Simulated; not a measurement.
# YMg3: one candidate structure, part 2 of 2

Aim: relax YMg3 from this start, Cu3Au (L1_2) type (Pm-3m, No. 221), and see where it ends.

DFT PBE, scalar-relativistic, plane waves, PAW. The steps go on from the part before.

## Step 6: Results

This closing draws on all 2 parts. Changes of volume or cell count from the first structure of part 1.

Formation energies count from the elements, computed with the same settings in runs not shown here.

```
                          quantity                                                                      value
                              cell  a = 4.671 Å, b = 4.671 Å, c = 4.671 Å, α = 90.00°, β = 90.00°, γ = 90.00°
                       space group                                                            Pm-3m (No. 221)
                            volume                                                              25.47 Å³/atom
                   gap on the mesh                                                               none (metal)
formation energy from the elements                                                             -0.076 eV/atom
```

What this shows: The space group stayed Pm-3m, and from the first guess the volume went from 24.06 to 25.47 Å³/atom. With -0.08 eV/atom it lies under the elements, which doesn't yet make it stable against other compounds of them.

Time and hardware: 3 timed runs behind this (inputs of 4 atoms) took 0.73 to 19 s of wall time each, on one thread of Intel Xeon 6975P-C (Granite Rapids). Of these: PBE single point, 0.73 s; PBE cell relaxation, 12 s. This isn't a like-for-like benchmark. The hosts were shared, so the times are rough. The program was a development build.
